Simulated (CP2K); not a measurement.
# C2H5FOSi (SMILES FC1CO[SiH2]1) at PM3

Aim: the vertical ionisation energy of C2H5FOSi at PM3, from 2 runs. 

The results are computed with CP2K 2026.2.

5 further runs of the same task are left out: 1 that didn't finish, 4 set aside as unsound or not needed.

### 1 Starting point

C2H5FOSi: 10 atoms, total charge 0, spin state singlet. SMILES: `FC1CO[SiH2]1`. The shape is that of a PBE0-D4/def2-TZVP optimisation.

Bond lengths: F1–C2 1.381 Å, C2–C3 1.541 Å, C3–O4 1.445 Å, C2–Si5 1.900 Å, O4–Si5 1.668 Å, C2–H6 1.091 Å, C3–H7 1.094 Å, C3–H8 1.093 Å, Si5–H9 1.486 Å, Si5–H10 1.485 Å. Some angles: F1–C2–C3 113.3°, F1–C2–Si5 118.4°, C3–C2–Si5 82.8°, C2–C3–O4 101.7°, C3–O4–Si5 94.5°, C2–Si5–O4 80.7°, F1–C2–H6 108.1°, C3–C2–H6 113.6°, Si5–C2–H6 118.8°, C2–C3–H7 110.5°.

### 2 A single-point energy at PM3

File molecule.pdb:

```
HETATM    1 F    MOL A   1      -1.820  -0.328  -0.811  1.00  0.00           F
HETATM    2 C    MOL A   1      -0.876  -0.083   0.167  1.00  0.00           C
HETATM    3 C    MOL A   1       0.291  -1.090   0.153  1.00  0.00           C
HETATM    4 O    MOL A   1       1.430  -0.216  -0.012  1.00  0.00           O
HETATM    5 Si   MOL A   1       0.510   1.162  -0.207  1.00  0.00          SI
HETATM    6 H    MOL A   1      -1.390  -0.024   1.128  1.00  0.00           H
HETATM    7 H    MOL A   1       0.197  -1.773  -0.696  1.00  0.00           H
HETATM    8 H    MOL A   1       0.401  -1.665   1.076  1.00  0.00           H
HETATM    9 H    MOL A   1       0.821   2.229   0.780  1.00  0.00           H
HETATM   10 H    MOL A   1       0.520   1.737  -1.576  1.00  0.00           H
END
```

File run.inp:

```
&GLOBAL
 PROJECT run
 RUN_TYPE ENERGY
 PRINT_LEVEL MEDIUM
&END GLOBAL
&FORCE_EVAL
 METHOD QS
 &DFT
  CHARGE 0
  MULTIPLICITY 1
  &QS
   METHOD PM3
   EPS_DEFAULT 1.0E-10
   &SE
    &COULOMB
     CUTOFF [angstrom] 50
     RC_RANGE [angstrom] 0
    &END COULOMB
    &EXCHANGE
     CUTOFF [angstrom] 50
     RC_RANGE [angstrom] 0
    &END EXCHANGE
   &END SE
  &END QS
  &POISSON
   PERIODIC NONE
   POISSON_SOLVER ANALYTIC
  &END POISSON
  &SCF
   SCF_GUESS ATOMIC
   EPS_SCF 1.0E-06
   MAX_SCF 30
   &OT ON
    MINIMIZER CG
    PRECONDITIONER FULL_ALL
   &END OT
   &OUTER_SCF
    EPS_SCF 1.0E-06
    MAX_SCF 5
   &END OUTER_SCF
  &END SCF
  &PRINT
   &MOMENTS
    PERIODIC F
    REFERENCE COM
    MAX_MOMENT 1
   &END MOMENTS
   &MO_CUBES
    NLUMO 5
    NHOMO -1
    WRITE_CUBE F
   &END MO_CUBES
   &HIRSHFELD OFF
   &END HIRSHFELD
  &END PRINT
 &END DFT
 &SUBSYS
  &CELL
   ABC [angstrom] 11.3 12 10.7
   PERIODIC NONE
  &END CELL
  &TOPOLOGY
   COORD_FILE_NAME molecule.pdb
   COORD_FILE_FORMAT PDB
   CONN_FILE_FORMAT OFF
   &CENTER_COORDINATES
   &END CENTER_COORDINATES
  &END TOPOLOGY
 &END SUBSYS
&END FORCE_EVAL
```

Started as:

```bash
$ OMP_NUM_THREADS=1 cp2k.psmp -i run.inp -o run.out
```

The log of the run:

```text
CP2K| version string:                                       CP2K version 2026.2
[...]
 GLOBAL| Method name                                                        CP2K
[...]
 GLOBAL| Run type                                                         ENERGY
[...]
                             - Atoms:                                         10
[...]
                             - Spherical basis functions:                     25
[...]
 Number of electrons:                                                         30
[...]
     1 OT CG       0.15E+00    0.0     0.40771221       -35.7822644381 -3.58E+01
[...]
     5 OT CG       0.43E+00    0.0     0.00000036       -41.1785125387 -1.31E-10
  *** SCF run converged in     5 steps ***
  Core-core repulsion energy [eV]:                           2135.51680405605475
  Core Hamiltonian energy [eV]:                             -1824.94419796157672
  Two-electron integral energy [eV]:                        -2862.19383485350136
  Electronic energy [eV]:                                   -3256.04111538832740
  Total energy [eV]:                                        -1120.52431133227287
  Atomic reference energy [eV]:                              1116.69389800309455
  Heat of formation [kcal/mol]:                               -88.33143679194831
[...]
 SE_DIPOLE| Moment [Debye]          0.26119677      -0.93261481      -0.95353899
 SE_DIPOLE| Derivative [a.u.]       0.00000000       0.00000000       0.00000000
 *** WARNING in qs_scf_post_se.F:140 :: Printing of MO cube files not ***
 *** implemented for Semi-Empirical method.                           ***
 ENERGY| Total FORCE_EVAL ( QS ) energy [hartree]            -41.178512538688636
[...]
```

Wall time 0.46 s (1 thread of Arm Neoverse V2, shared host).

### 3 The doublet cation

molecule.pdb is that of step 2.

File job.inp:

```
&FORCE_EVAL
    METHOD QUICKSTEP
    &DFT
        CHARGE 1
        MULTIPLICITY 2
        LSD T
        &QS
            METHOD PM3
            EPS_DEFAULT 1.0E-10
            &SE
                &COULOMB
                    CUTOFF [angstrom] 50
                    RC_RANGE [angstrom] 0
                &END COULOMB
                &EXCHANGE
                    CUTOFF [angstrom] 50
                    RC_RANGE [angstrom] 0
                &END EXCHANGE
            &END SE
        &END QS
        &POISSON
            PERIODIC NONE
            POISSON_SOLVER ANALYTIC
        &END POISSON
        &SCF
            SCF_GUESS ATOMIC
            EPS_SCF 1.0E-06
            MAX_SCF 30
            &OT
                MINIMIZER CG
                PRECONDITIONER FULL_ALL
            &END OT
            &OUTER_SCF
                EPS_SCF 1.0E-06
                MAX_SCF 5
            &END OUTER_SCF
        &END SCF
        &PRINT
            &MOMENTS
                PERIODIC F
                REFERENCE COM
                MAX_MOMENT 1
            &END MOMENTS
            &MO_CUBES
                NLUMO 5
                NHOMO -1
                WRITE_CUBE F
            &END MO_CUBES
            &HIRSHFELD OFF
            &END HIRSHFELD
        &END PRINT
    &END DFT
    &SUBSYS
        &CELL
            ABC 11.3 12 10.7
            PERIODIC NONE
        &END CELL
        &TOPOLOGY
            COORD_FILE_NAME molecule.pdb
            COORD_FILE_FORMAT PDB
            CONN_FILE_FORMAT OFF
            &CENTER_COORDINATES
            &END CENTER_COORDINATES
        &END TOPOLOGY
    &END SUBSYS
&END FORCE_EVAL

&GLOBAL
    PROJECT job
    RUN_TYPE ENERGY
    PRINT_LEVEL MEDIUM
&END GLOBAL
```

Started as:

```bash
$ OMP_NUM_THREADS=1 cp2k.psmp -i job.inp > job.out 2>&1
```

The log of the run:

```text
CP2K| version string:                                       CP2K version 2026.2
[...]
 GLOBAL| Method name                                                        CP2K
[...]
 GLOBAL| Run type                                                         ENERGY
[...]
                             - Atoms:                                         10
[...]
                             - Spherical basis functions:                     25
[...]
 Number of electrons:                                                         15
[...]
     1 OT CG       0.15E+00    0.0     0.21273989       -35.3446884139 -3.53E+01
[...]
     7 OT CG       0.10E+01    0.0     0.00000090       -40.8299943185 -1.45E-09
  *** SCF run converged in     7 steps ***
  Core-core repulsion energy [eV]:                           2135.51680405605475
  Core Hamiltonian energy [eV]:                             -1786.31034523431003
  Two-electron integral energy [eV]:                        -2920.49421416655287
  Electronic energy [eV]:                                   -3246.55745231758647
  Total energy [eV]:                                        -1111.04064826153217
  Atomic reference energy [eV]:                              1116.69389800309455
  Heat of formation [kcal/mol]:                               130.36704639992618
[...]
 SE_DIPOLE| Moment [Debye]         -3.55522695      -1.49284589      -1.33633403
 SE_DIPOLE| Derivative [a.u.]       0.00000000       0.00000000       0.00000000
 *** WARNING in qs_scf_post_se.F:140 :: Printing of MO cube files not ***
 *** implemented for Semi-Empirical method.                           ***
 ENERGY| Total FORCE_EVAL ( QS ) energy [hartree]            -40.829994318493235
[...]
```

It took 0.74 s on 1 thread of Arm Neoverse V2, shared host.

### 4 Results

Level: PM3.

```
                                          quantity           value
                    singlet C2H5FOSi: total energy    -41.17851 Eh
                   singlet C2H5FOSi: dipole moment          1.36 D
               singlet C2H5FOSi: heat of formation  -88.3 kcal/mol
                      doublet cation: total energy    -40.82999 Eh
                 doublet cation: heat of formation  130.4 kcal/mol
vertical ionisation energy (to the doublet cation)        9.484 eV
```

**Reading.** The vertical ionisation energy comes to 9.48 eV (219 kcal/mol).
